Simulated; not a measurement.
# B2C3: what a guessed cell relaxes into, part 2 of 3

The task: take a trial cell of B2C3 to zero force and stress.

DFT PBE, scalar-relativistic, plane waves, PAW.

### 4 Coarse relaxation

File input.yaml:

```yaml
crystal:
  lattice:
    - [0.0, 3.91184491, 3.91184491]
    - [3.91184491, 0.0, 3.91184491]
    - [3.91184491, 3.91184491, 0.0]
  atoms:
    - { symbol: B, position: [0.75, 0.75, 0.75] }
    - { symbol: B, position: [0.5, 0.5, 0.5] }
    - { symbol: B, position: [0.25, 0.25, 0.25] }
    - { symbol: B, position: [0.0, 0.0, 0.0] }
    - { symbol: C, position: [0.79762141, 0.20237859, 0.20237859] }
    - { symbol: C, position: [0.20237859, 0.79762141, 0.79762141] }
    - { symbol: C, position: [0.20237859, 0.79762141, 0.20237859] }
    - { symbol: C, position: [0.79762141, 0.20237859, 0.79762141] }
    - { symbol: C, position: [0.20237859, 0.20237859, 0.79762141] }
    - { symbol: C, position: [0.79762141, 0.79762141, 0.20237859] }
basis:
  ecutwfc: 420
kpoints:
  mp_grid: { grid: [4, 4, 4] }
hamiltonian:
  xc: pbe
scf:
  occupations: { method: gaussian, width: 0.1 }
  lower_state_search: "off"
output:
  forces: true
  stress: true
  eigenvalues: true
relax:
  adjacent_minimum: "off"
  f_tol: 0.04
  max_steps: 70
  cell: { stress_tol: 0.4 }
```

On the command line:

```sh
> dft run input.yaml --threads 1 --pin off --max-ram 2560MiB --backend cpu --events-out ev --progress --plain --runs-dir out
```

Log:

```text
Warning: RAYON_NUM_THREADS=1 ignored (pool sized by the plan → 1); use --threads N
Engine: dft, x86_64-unknown-linux-gnu
Pseudopotentials: kind: paw
Pseudopotential: B, paw, valence charge 3, recommended cutoff 420 eV (normal), B.paw
Pseudopotential: C, paw, valence charge 4, recommended cutoff 420 eV (normal), C.paw
Functional definition: PBE
  parameter kappa = 0.804
  parameter beta = 0.06672455060314922
  exchange = pbe_x(kappa = kappa, mu = beta*pi^2/3)
  correlation = pbe_c(beta = beta)
Crystal: 10 atoms, lattice volume = 119.722 Å³
Basis set: ecut = 420 eV, 2277 PW (Γ), exchange–correlation on 80×80×80 points (8 copies of the dense FFT grid, shifted against one another)
Bands: 28, of which v1, the nominal top of the filled ones, is band 18 counted from 1 (17 counted from 0)
Symmetry: 48 space group operations
Space group: Fm-3m (ITA 225), of the structure as read, at distance tolerance 4.9e-5 Å
k-points: 8 of 64
Non-local potential: B, projectors of the file, l = 0: 2, l = 1: 2, l = 2: 1
Non-local potential: C, projectors of the file, l = 0: 2, l = 1: 2, l = 2: 1
PAW form: soft (Blöchl's): semilocal exchange-correlation on the pseudo side does not see the compensation charge
PAW one-centre angular grid: B, 110 points (default); XC on 64 Gauss nodes
PAW one-centre angular grid: C, 110 points (default); XC on 64 Gauss nodes
Initial density: superposition of atomic densities (neutral atoms: chi_scale 0, normalization atom), corrected by the library's trained network
Initial wavefunctions: pseudopotential atomic-orbital guess
Functional: x = pbe(κ = 0.804, μ = 0.2195149727645171), c = pbe(β = 0.06672455060314922)
SCF iter   1: F=—  HF=-2091.751991 eV  |F-HF|=—  |Δ(HF+E_count)|=         —  Δρ=1.06e-2  dr2=2.85e-1  ethr=1.77e-3  ⟨swp⟩=4.0  Hψ=930  notcnv=0
preconditioner: auto → none  [insulator: Δε(μ)=0.149 eV  Ē_g=7.703 eV  σ=0.100 eV  W_gap=0.71  n_scr=14 (ndim 8)  ℏωp=20.4 eV  f_vac=0.000  D(μ)=4.78/eV (n_scr^D=50)  ε∞_Penn≈8.0]
SCF iter   2: F=—  HF=-2091.699909 eV  |F-HF|=—  |Δ(HF+E_count)|=   5.21e-2  Δρ=3.07e-3  dr2=2.51e-2  ethr=7.90e-4  ⟨swp⟩=1.9  Hψ=344  notcnv=0  defer=19
SCF iter   3: F=—  HF=-2091.695364 eV  |F-HF|=—  |Δ(HF+E_count)|=   4.54e-3  Δρ=9.89e-4  dr2=7.86e-4  ethr=6.97e-5  ⟨swp⟩=2.0  Hψ=287  notcnv=0  defer=19
SCF iter   4: F=—  HF=-2091.695748 eV  |F-HF|=—  |Δ(HF+E_count)|=   3.84e-4  Δρ=3.50e-4  dr2=5.10e-5  ethr=2.18e-6  ⟨swp⟩=2.2  Hψ=317  notcnv=0  defer=19
SCF iter   5: F=—  HF=-2091.695850 eV  |F-HF|=—  |Δ(HF+E_count)|=   1.02e-4  Δρ=5.59e-5  dr2=4.48e-6  ethr=1.42e-7  ⟨swp⟩=2.0  Hψ=357  notcnv=0  defer=14
SCF iter   6: F=—  HF=-2091.695849 eV  |F-HF|=—  |Δ(HF+E_count)|=   5.64e-7  Δρ=1.81e-5  dr2=3.61e-7  ethr=1.24e-8  ⟨swp⟩=2.0  Hψ=336  notcnv=0  defer=12
SCF iter   7: F=-2091.695849 eV  HF=-2091.695849 eV  |F-HF|=4.01e-9  |Δ(HF+E_count)|=   4.04e-8  Δρ=3.19e-6  dr2=1.50e-8  ethr=2.78e-10  ⟨swp⟩=9.1  Hψ=1013  notcnv=0
SCF 1 converged in 7 iterations: F = -2091.695849 eV  dr2 = 1.50e-8
relax step   1: F+E_penalty+E_count = -2091.69584931 eV  Δ(F+E_penalty+E_count) = +0.000e0 eV  max|allowed force component| = 2.173e0 eV/Å  Δτ_max = 0.0000 Å  P = -12.258 GPa  Ω = 119.722 Å³  (7 SCF iters, dr2 threshold 1.00e-7 eV, accepted)
Crystal: 10 atoms, lattice volume = 103.191 Å³
Basis set: ecut = 420 eV, 1989 PW (Γ), exchange–correlation on 80×80×80 points (8 copies of the dense FFT grid, shifted against one another)
Initial density: handed on by an earlier stage of this run
Initial wavefunctions: those handed on with the density
iter 1 solved again at ethr=6.09e-4 eV; its pass at ethr=3.10e-3 eV (dr2=2.19e-1 eV) is discarded
SCF iter   1: F=—  HF=-2094.587664 eV  |F-HF|=—  |Δ(HF+E_count)|=         —  Δρ=1.85e-2  dr2=2.21e-1  ethr=6.09e-4  ⟨swp⟩=1.1  Hψ=1419  notcnv=0
preconditioner: auto → Kerker (q_TF=auto, 2.289 Å⁻¹)  [metal: Δε(μ)=0.038 eV  Ē_g=8.092 eV  σ=0.100 eV  W_gap=0.21  n_scr=14 (ndim 8)  ℏωp=21.9 eV  f_vac=0.000  D(μ)=5.19/eV (n_scr^D=58)]
SCF iter   2: F=—  HF=-2094.548334 eV  |F-HF|=—  |Δ(HF+E_count)|=   3.93e-2  Δρ=9.30e-3  dr2=5.68e-2  ethr=6.09e-4  ⟨swp⟩=1.1  Hψ=233  notcnv=0
SCF iter   3: F=—  HF=-2094.536317 eV  |F-HF|=—  |Δ(HF+E_count)|=   1.20e-2  Δρ=8.92e-4  dr2=5.62e-4  ethr=1.58e-4  ⟨swp⟩=2.8  Hψ=360  notcnv=0
SCF iter   4: F=—  HF=-2094.536334 eV  |F-HF|=—  |Δ(HF+E_count)|=   1.73e-5  Δρ=2.24e-4  dr2=6.11e-5  ethr=1.56e-6  ⟨swp⟩=2.9  Hψ=387  notcnv=0
SCF iter   5: F=—  HF=-2094.536333 eV  |F-HF|=—  |Δ(HF+E_count)|=   1.60e-6  Δρ=5.38e-5  dr2=3.40e-6  ethr=1.70e-7  ⟨swp⟩=2.5  Hψ=328  notcnv=0
SCF iter   6: F=-2094.536333 eV  HF=-2094.536333 eV  |F-HF|=4.31e-8  |Δ(HF+E_count)|=   8.06e-7  Δρ=1.21e-5  dr2=1.29e-7  ethr=2.78e-9  ⟨swp⟩=6.9  Hψ=1029  notcnv=0
the search or the solves at the SCF's close seem to have found levels that the self-consistency loop had missed (the run counts 1). By its estimate they hold under 1e-12 electrons; where the run keeps them, the occupations were computed again with them
SCF 2 converged in 6 iterations: F = -2094.536333 eV  dr2 = 1.29e-7
relax step   2: F+E_penalty+E_count = -2094.53633337 eV  Δ(F+E_penalty+E_count) = -2.840e0 eV  max|allowed force component| = 2.424e0 eV/Å  Δτ_max = 0.0979 Å  P = -15.394 GPa  Ω = 103.191 Å³  energy of the carried Pulay correction = +3.350e-2 eV  (6 SCF iters, dr2 threshold 1.00e-6 eV, accepted)
Crystal: 10 atoms, lattice volume = 88.496 Å³
Basis set: ecut = 420 eV, 1759 PW (Γ), exchange–correlation on 80×80×80 points (8 copies of the dense FFT grid, shifted against one another)
iter 1 solved again at ethr=1.40e-3 eV; its pass at ethr=3.10e-3 eV (dr2=5.05e-1 eV) is discarded
SCF iter   1: F=—  HF=-2097.716840 eV  |F-HF|=—  |Δ(HF+E_count)|=         —  Δρ=2.47e-2  dr2=5.10e-1  ethr=1.40e-3  ⟨swp⟩=1.0  Hψ=1349  notcnv=0
preconditioner: auto → Kerker (q_TF=auto, 2.348 Å⁻¹)  [metal: Δε(μ)=0.034 eV  Ē_g=8.544 eV  σ=0.100 eV  W_gap=0.19  n_scr=14 (ndim 8)  ℏωp=23.7 eV  f_vac=0.000  D(μ)=5.25/eV (n_scr^D=58)]
SCF iter   2: F=—  HF=-2097.616682 eV  |F-HF|=—  |Δ(HF+E_count)|=   1.00e-1  Δρ=1.28e-2  dr2=1.42e-1  ethr=1.40e-3  ⟨swp⟩=2.1  Hψ=260  notcnv=0
SCF iter   3: F=—  HF=-2097.577945 eV  |F-HF|=—  |Δ(HF+E_count)|=   3.87e-2  Δρ=1.23e-3  dr2=1.75e-3  ethr=3.95e-4  ⟨swp⟩=2.0  Hψ=405  notcnv=0
SCF iter   4: F=—  HF=-2097.577646 eV  |F-HF|=—  |Δ(HF+E_count)|=   2.99e-4  Δρ=4.00e-4  dr2=1.40e-4  ethr=4.85e-6  ⟨swp⟩=2.5  Hψ=413  notcnv=0
SCF iter   5: F=—  HF=-2097.577646 eV  |F-HF|=—  |Δ(HF+E_count)|=   7.02e-7  Δρ=1.06e-4  dr2=9.64e-6  ethr=3.89e-7  ⟨swp⟩=1.8  Hψ=286  notcnv=0
SCF iter   6: F=-2097.577649 eV  HF=-2097.577649 eV  |F-HF|=7.27e-8  |Δ(HF+E_count)|=   2.21e-6  Δρ=1.19e-5  dr2=7.76e-8  ethr=2.78e-9  ⟨swp⟩=7.1  Hψ=1116  notcnv=0
SCF 3 converged in 6 iterations: F = -2097.577649 eV  dr2 = 7.76e-8
relax step   3: F+E_penalty+E_count = -2097.57764862 eV  Δ(F+E_penalty+E_count) = -3.041e0 eV  max|allowed force component| = 2.225e0 eV/Å  Δτ_max = 0.1195 Å  P = -14.023 GPa  Ω = 88.496 Å³  energy of the carried Pulay correction = +6.776e-2 eV  (6 SCF iters, dr2 threshold 1.00e-6 eV, accepted)
Crystal: 10 atoms, lattice volume = 75.186 Å³
Basis set: ecut = 420 eV, 1459 PW (Γ), exchange–correlation on 80×80×80 points (8 copies of the dense FFT grid, shifted against one another)
SCF iter   1: F=—  HF=-2099.925598 eV  |F-HF|=—  |Δ(HF+E_count)|=         —  Δρ=4.92e-2  dr2=2.35e0  ethr=3.10e-3  ⟨swp⟩=6.6  Hψ=1064  notcnv=0
preconditioner: auto → Kerker (q_TF=auto, 2.413 Å⁻¹)  [metal: Δε(μ)=0.092 eV  Ē_g=9.383 eV  σ=0.100 eV  W_gap=0.49  n_scr=14 (ndim 8)  ℏωp=25.7 eV  f_vac=0.000  D(μ)=6.20/eV (n_scr^D=64)]
SCF iter   2: F=—  HF=-2099.427332 eV  |F-HF|=—  |Δ(HF+E_count)|=   4.98e-1  Δρ=2.61e-2  dr2=6.55e-1  ethr=3.10e-3  ⟨swp⟩=2.1  Hψ=383  notcnv=0  defer=5
preconditioner: auto → none  [insulator: Δε(μ)=0.143 eV  Ē_g=9.298 eV  σ=0.100 eV  W_gap=0.50  n_scr=14 (ndim 8)  ℏωp=25.7 eV  f_vac=0.000  D(μ)=6.78/eV (n_scr^D=64)  ε∞_Penn≈8.6]
SCF iter   3: F=—  HF=-2099.233188 eV  |F-HF|=—  |Δ(HF+E_count)|=   1.94e-1  Δρ=1.56e-3  dr2=1.16e-3  ethr=1.82e-3  ⟨swp⟩=2.0  Hψ=397  notcnv=0  defer=8
SCF iter   4: F=—  HF=-2099.233017 eV  |F-HF|=—  |Δ(HF+E_count)|=   1.71e-4  Δρ=4.66e-4  dr2=2.77e-4  ethr=3.23e-6  ⟨swp⟩=2.1  Hψ=391  notcnv=0  defer=18
SCF iter   5: F=—  HF=-2099.232945 eV  |F-HF|=—  |Δ(HF+E_count)|=   7.24e-5  Δρ=1.00e-4  dr2=1.11e-5  ethr=7.69e-7  ⟨swp⟩=2.0  Hψ=317  notcnv=0  defer=21
SCF iter   6: F=-2099.232943 eV  HF=-2099.232943 eV  |F-HF|=2.01e-7  |Δ(HF+E_count)|=   2.16e-6  Δρ=2.34e-5  dr2=3.79e-7  ethr=2.78e-9  ⟨swp⟩=9.8  Hψ=1153  notcnv=0
SCF 4 converged in 6 iterations: F = -2099.232943 eV  dr2 = 3.79e-7
relax step   4: F+E_penalty+E_count = -2099.23294269 eV  Δ(F+E_penalty+E_count) = -1.655e0 eV  max|allowed force component| = 8.901e-1 eV/Å  Δτ_max = 0.1927 Å  P = +4.393 GPa  Ω = 75.186 Å³  energy of the carried Pulay correction = +1.033e-1 eV  (6 SCF iters, dr2 threshold 1.00e-6 eV, accepted)
Crystal: 10 atoms, lattice volume = 76.928 Å³
iter 1 solved again at ethr=3.63e-4 eV; its pass at ethr=3.10e-3 eV (dr2=1.31e-1 eV) is discarded
SCF iter   1: F=—  HF=-2099.369381 eV  |F-HF|=—  |Δ(HF+E_count)|=         —  Δρ=1.13e-2  dr2=1.30e-1  ethr=3.63e-4  ⟨swp⟩=1.0  Hψ=1137  notcnv=0
preconditioner: auto → none  [insulator: Δε(μ)=0.141 eV  Ē_g=9.130 eV  σ=0.100 eV  W_gap=0.57  n_scr=14 (ndim 8)  ℏωp=25.4 eV  f_vac=0.000  D(μ)=5.49/eV (n_scr^D=58)  ε∞_Penn≈8.7]
SCF iter   2: F=—  HF=-2099.333907 eV  |F-HF|=—  |Δ(HF+E_count)|=   3.55e-2  Δρ=3.58e-3  dr2=4.98e-3  ethr=3.62e-4  ⟨swp⟩=2.0  Hψ=404  notcnv=0
SCF iter   3: F=—  HF=-2099.332801 eV  |F-HF|=—  |Δ(HF+E_count)|=   1.11e-3  Δρ=1.28e-3  dr2=5.17e-4  ethr=1.38e-5  ⟨swp⟩=2.4  Hψ=362  notcnv=0
SCF iter   4: F=—  HF=-2099.332761 eV  |F-HF|=—  |Δ(HF+E_count)|=   4.02e-5  Δρ=2.95e-4  dr2=1.57e-5  ethr=1.43e-6  ⟨swp⟩=2.1  Hψ=340  notcnv=0
iter 5 did not close the SCF: its close was put off for the readings that it lacked (scf_convergence_deferred on its scf_iter line)
SCF iter   5: F=-2099.332768 eV  HF=-2099.332768 eV  |F-HF|=1.22e-9  |Δ(HF+E_count)|=   7.45e-6  Δρ=5.11e-5  dr2=7.04e-7  ethr=4.35e-8  ⟨swp⟩=1.6  Hψ=280  notcnv=0
SCF iter   6: F=-2099.332768 eV  HF=-2099.332768 eV  |F-HF|=3.26e-10  |Δ(HF+E_count)|=   1.59e-7  Δρ=3.03e-6  dr2=2.97e-9  ethr=1.96e-9  ⟨swp⟩=2.8  Hψ=907  notcnv=0
SCF 5 converged in 6 iterations: F = -2099.332768 eV  dr2 = 2.97e-9
relax step   5: F+E_penalty+E_count = -2099.33276833 eV  Δ(F+E_penalty+E_count) = -9.983e-2 eV  max|allowed force component| = 2.116e-2 eV/Å  Δτ_max = 0.0385 Å  P = -0.437 GPa  Ω = 76.928 Å³  energy of the carried Pulay correction = +9.834e-2 eV  (6 SCF iters, dr2 threshold 1.00e-6 eV, accepted)
Crystal: 10 atoms, lattice volume = 76.750 Å³
iter 1 solved again at ethr=7.10e-7 eV; its pass at ethr=3.10e-3 eV (dr2=2.55e-4 eV) is discarded
SCF iter   1: F=—  HF=-2099.333635 eV  |F-HF|=—  |Δ(HF+E_count)|=         —  Δρ=4.25e-4  dr2=2.18e-4  ethr=7.10e-7  ⟨swp⟩=1.6  Hψ=899  notcnv=0
preconditioner: auto → none  [insulator: Δε(μ)=0.111 eV  Ē_g=9.157 eV  σ=0.100 eV  W_gap=0.50  n_scr=14 (ndim 8)  ℏωp=25.4 eV  f_vac=0.000  D(μ)=5.70/eV (n_scr^D=58)  ε∞_Penn≈8.7]
SCF iter   2: F=—  HF=-2099.333570 eV  |F-HF|=—  |Δ(HF+E_count)|=   6.57e-5  Δρ=1.27e-4  dr2=8.33e-6  ethr=6.05e-7  ⟨swp⟩=2.1  Hψ=347  notcnv=0
SCF iter   3: F=—  HF=-2099.333568 eV  |F-HF|=—  |Δ(HF+E_count)|=   2.09e-6  Δρ=3.62e-5  dr2=6.32e-7  ethr=2.31e-8  ⟨swp⟩=2.2  Hψ=363  notcnv=0
iter 4 did not close the SCF: its close was put off for the readings that it lacked (scf_convergence_deferred on its scf_iter line)
SCF iter   4: F=-2099.333567 eV  HF=-2099.333567 eV  |F-HF|=1.80e-8  |Δ(HF+E_count)|=   9.02e-8  Δρ=9.01e-6  dr2=4.34e-8  ethr=1.76e-9  ⟨swp⟩=2.1  Hψ=337  notcnv=0
iter 5 did not close the SCF: its close was put off for the readings that it lacked (scf_convergence_deferred on its scf_iter line)
SCF iter   5: F=-2099.333567 eV  HF=-2099.333567 eV  |F-HF|=6.44e-10  |Δ(HF+E_count)|=  8.84e-10  Δρ=2.45e-6  dr2=1.33e-9  ethr=1.21e-10  ⟨swp⟩=2.2  Hψ=339  notcnv=0
SCF iter   6: F=-2099.333567 eV  HF=-2099.333567 eV  |F-HF|=4.68e-11  |Δ(HF+E_count)|=  8.29e-10  Δρ=3.79e-7  dr2=9.15e-11  ethr=3.70e-12  ⟨swp⟩=1.0  Hψ=632  notcnv=0
SCF 6 converged in 6 iterations: F = -2099.333567 eV  dr2 = 9.15e-11
relax step   6: F+E_penalty+E_count = -2099.33356748 eV  Δ(F+E_penalty+E_count) = -7.991e-4 eV  max|allowed force component| = 8.754e-5 eV/Å  Δτ_max = 0.0009 Å  P = -0.014 GPa  Ω = 76.750 Å³  energy of the carried Pulay correction = +9.884e-2 eV  (6 SCF iters, dr2 threshold 4.77e-7 eV, accepted)
Basis set: ecut = 420 eV, 1459 PW (Γ), exchange–correlation on 64×64×64 points (8 copies of the dense FFT grid, shifted against one another)
Initial wavefunctions: pseudopotential atomic-orbital guess (no wavefunctions were taken with the density)
iter 1 solved again at ethr=1.19e-7 eV; its pass at ethr=3.10e-3 eV (dr2=4.28e-5 eV) is discarded
SCF iter   1: F=—  HF=-2099.312310 eV  |F-HF|=—  |Δ(HF+E_count)|=         —  Δρ=5.85e-4  dr2=3.57e-5  ethr=1.19e-7  ⟨swp⟩=3.1  Hψ=1465  notcnv=0
preconditioner: auto → none  [insulator: Δε(μ)=0.114 eV  Ē_g=9.157 eV  σ=0.100 eV  W_gap=0.51  n_scr=14 (ndim 8)  ℏωp=25.4 eV  f_vac=0.000  D(μ)=5.67/eV (n_scr^D=58)  ε∞_Penn≈8.7]
SCF iter   2: F=—  HF=-2099.312399 eV  |F-HF|=—  |Δ(HF+E_count)|=   8.83e-5  Δρ=2.92e-4  dr2=7.36e-6  ethr=9.91e-8  ⟨swp⟩=2.0  Hψ=366  notcnv=0
SCF iter   3: F=—  HF=-2099.312429 eV  |F-HF|=—  |Δ(HF+E_count)|=   3.06e-5  Δρ=2.94e-5  dr2=1.73e-7  ethr=2.04e-8  ⟨swp⟩=2.1  Hψ=367  notcnv=0
SCF iter   4: F=—  HF=-2099.312431 eV  |F-HF|=—  |Δ(HF+E_count)|=   1.68e-6  Δρ=3.23e-6  dr2=2.06e-9  ethr=4.81e-10  ⟨swp⟩=3.0  Hψ=400  notcnv=0
iter 5 did not close the SCF: its close was put off for the readings that it lacked (scf_convergence_deferred on its scf_iter line)
SCF iter   5: F=-2099.312431 eV  HF=-2099.312431 eV  |F-HF|=5.00e-12  |Δ(HF+E_count)|=   2.61e-9  Δρ=3.57e-7  dr2=6.09e-11  ethr=5.72e-12  ⟨swp⟩=2.0  Hψ=361  notcnv=0
SCF iter   6: F=-2099.312431 eV  HF=-2099.312431 eV  |F-HF|=5.91e-12  |Δ(HF+E_count)|=  1.96e-11  Δρ=1.02e-7  dr2=9.68e-12  ethr=1.00e-12  ⟨swp⟩=2.4  Hψ=694  notcnv=0
SCF 7 converged in 6 iterations: F = -2099.312431 eV  dr2 = 9.68e-12
relax step   7: F+E_penalty+E_count = -2099.31243099 eV  Δ(F+E_penalty+E_count) = +2.114e-2 eV  max|allowed force component| = 9.196e-5 eV/Å  Δτ_max = 0.0000 Å  P = -0.391 GPa  Ω = 76.750 Å³  stress off target by 3.91e-1 GPa  SCF on the basis re-selected at this cell (its energy is not comparable with the rows above)  (6 SCF iters)
basis re-selected at this cell: Δ(F+E_penalty+E_count) = +2.114e-2 eV, ΔP = -0.377 GPa vs the last step (what re-selecting the basis moved, of the pressure what is left beyond the Pulay correction that the steps carried, after the strain that the cell walked since its last selection, with what the two solves' SCF thresholds leave and, on support functions, any second-order correction that the steps lacked; it is no measure of the basis error at this ecutwfc). The dense FFT grid was sized anew with the basis: this SCF ran on 32×32×32 points, the steps before it on 40×40×40, so part of this shift can come from that change (see relax.cell in the input reference). This SCF's stress stands 3.91e-1 GPa from its target on what of the cell is left free (relax.cell.stress_tol is 4.00e-1 GPa) and its largest allowed force component is 9.20e-5 eV/Å (relax.f_tol is 4.00e-2 eV/Å): within both
SCF converged after 6 iterations
Free energy (F): -2099.312431 eV
Harris-Foulkes:  -2099.312431 eV  (|F-HF|=5.91e-12)
Internal energy: -2099.284064 eV  (E = F + TS)
E sigma→0 (E₀):  -2099.298247 eV
Entropy (-TS):   -0.028367 eV (-2.837 meV/atom)
Fermi energy:    9.210453 eV
--- Per-component energies (eV) ---
  E_band       = 87.182373
  E_kinetic    = 662.689963
  E_local      = -477.584797  (includes V_loc(G=0)·N_el)
  E_nonlocal   = 221.056209
  E_hartree    = 105.208815
  E_xc         = -402.592416
  E_vxc        = -491.216813  (∫ρ·V_xc dr)
  E_paw        = -899.726660  (= ΣΔE_a)
  E_vpaw       = -38.179824  (= ΣTr[D̂ρ^β])
  E_aug_tail   = 0.000013  (compensation charges beyond the density's cutoff)
  E_ewald      = -1308.335191
  E_smearing   = -0.028367  (= −TS)
  E_closure    = -0.000000  (closes the sum)
  Σ components = -2099.312431   (vs F -2099.312431, Δ=0.00e0)
--- Forces (eV/Å), atoms counted from 1 ---
  atom   1  B      0.00000000     0.00000000     0.00000000
  atom   2  B      0.00000000     0.00000000    -0.00000000
  atom   3  B     -0.00000000    -0.00000000    -0.00000000
  atom   4  B      0.00000000     0.00000000     0.00000000
  atom   5  C      0.00009196     0.00000000    -0.00000000
  atom   6  C     -0.00009196    -0.00000000     0.00000000
  atom   7  C      0.00000000     0.00009196    -0.00000000
  atom   8  C     -0.00000000    -0.00009196     0.00000000
  atom   9  C      0.00000000     0.00000000     0.00009196
  atom  10  C     -0.00000000    -0.00000000    -0.00009196
  max |Σ_I F_I| component: 2.71e-20 eV/Å
--- Stress (GPa, compression-positive) ---
       -0.391105       0.000000       0.000000
        0.000000      -0.391105       0.000000
        0.000000       0.000000      -0.391105
  P = ⅓ Tr σ = -0.3911 GPa (-3.911 kbar)
--- Band table (eV; the first three rows and the last of 8) ---
  k-point 0: bands = ["-8.2796", "-2.5297", "-2.1347", "-2.1347", "-2.1347", "1.2843", "1.2843", "1.2843", "2.1321", "2.1321", "2.4697", "2.4697", "2.4697", "4.8253", "5.5888", "9.5574", "9.5574", "9.5574", "10.6786", "10.6786", "10.6786", "11.8734", "11.8734", "13.7969", "13.7969", "13.7969", "16.4914", "16.4914"]
  k-point 1: bands = ["-7.8242", "-4.4983", "-2.0577", "-2.0577", "-0.9395", "-0.3446", "-0.3446", "0.6183", "2.7889", "3.3473", "3.3473", "4.4218", "4.4218", "6.2134", "6.9062", "8.5282", "8.5282", "8.8987", "10.4545", "10.4545", "10.4674", "10.4674", "11.0445", "13.1182", "13.1182", "13.2163", "14.4976", "14.8588"]
  k-point 2: bands = ["-6.5012", "-6.5011", "-1.5576", "-1.5576", "-1.5575", "-1.5575", "-0.2648", "-0.2648", "4.5808", "4.5808", "5.5732", "5.5732", "5.5733", "5.5733", "7.5932", "7.5932", "7.5933", "7.5933", "10.7646", "10.7647", "11.2506", "11.2506", "11.6544", "11.6544", "11.6545", "11.6545", "12.0290", "12.0291"]
  k-point 7: bands = ["-5.9410", "-5.9409", "-4.0340", "-4.0340", "-0.9271", "-0.9271", "2.7349", "2.7349", "2.8691", "2.8691", "4.6882", "4.6882", "7.4616", "7.4616", "7.4808", "7.4809", "9.0181", "9.0181", "9.4065", "9.4065", "9.7514", "9.7514", "11.6866", "11.6866", "12.0455", "12.0455", "13.0262", "13.0262"]
--- Relaxed structure (6 steps of the walk, 6 accepted, 1 SCFs on fresh bases) ---
  F+E_penalty+E_count = -2099.31243099 eV   max|allowed force component| = 9.196e-5 eV/Å   (the final SCF, on the basis selected at the relaxed cell)
  cell:  # Å, volume = 76.7504 Å³
    - [3.7180293379086937e-34, 3.3730036557122256, 3.373003655712226]
    - [3.373003655712226, 4.4584499522316894e-35, 3.373003655712226]
    - [3.373003655712226, 3.3730036557122256, -1.0803781013498931e-33]
  atoms:
    - { symbol: B, position: [0.7500000000000001, 0.7500000000000001, 0.7500000000000001] }
    - { symbol: B, position: [0.5, 0.5, 0.5] }
    - { symbol: B, position: [0.25, 0.25, 0.25] }
    - { symbol: B, position: [-8.869081039190807e-19, 7.095264831352641e-19, -7.09526483135267e-19] }
    - { symbol: C, position: [0.750000510028918, 0.249999489971082, 0.249999489971082] }
    - { symbol: C, position: [0.249999489971082, 0.750000510028918, 0.750000510028918] }
    - { symbol: C, position: [0.249999489971082, 0.750000510028918, 0.249999489971082] }
    - { symbol: C, position: [0.7500005100289181, 0.2499994899710819, 0.7500005100289182] }
    - { symbol: C, position: [0.24999948997108198, 0.24999948997108198, 0.750000510028918] }
    - { symbol: C, position: [0.750000510028918, 0.750000510028918, 0.249999489971082] }
```

Wall time 25 s (1 thread of Intel Xeon at 2.50GHz (Skylake/Cascade Lake), shared host); peak memory 0.39 GiB.

Relaxation path:

| step | energy from step 1 (eV/cell) | largest force component (eV/Å) | pressure (GPa) | volume (Å³) |
| --- | --- | --- | --- | --- |
| 1 | 0.0000 | 2.1730 | -12.26 | 119.72 |
| 2 | -2.8405 | 2.4237 | -15.39 | 103.19 |
| 3 | -5.8818 | 2.2247 | -14.02 | 88.50 |
| 4 | -7.5371 | 0.8901 | 4.39 | 75.19 |
| 5 | -7.6369 | 0.0212 | -0.44 | 76.93 |
| 6 | -7.6377 | 0.0001 | -0.01 | 76.75 |
| 7 | -7.6166 | 0.0001 | -0.39 | 76.75 |

Step 1 is the start. Step 7 repeats the geometry before it on a plane-wave basis chosen anew for that cell, so its energy need not be comparable with the rows above.

Lengths and angles in the start's conventional setting:

|  | before | after | change |
| --- | --- | --- | --- |
| a (Å) | 7.824 | 6.746 | -13.8 % |
| b (Å) | 7.824 | 6.746 | -13.8 % |
| c (Å) | 7.824 | 6.746 | -13.8 % |
| volume (Å³/atom) | 11.97 | 7.68 | -35.9 % |
| shortest distance (Å) | 1.583 | 1.686 | +6.5 % |
| space group (0.01 Å) | Fm-3m | Pm-3m | changed |

[end of part 2 of 3]
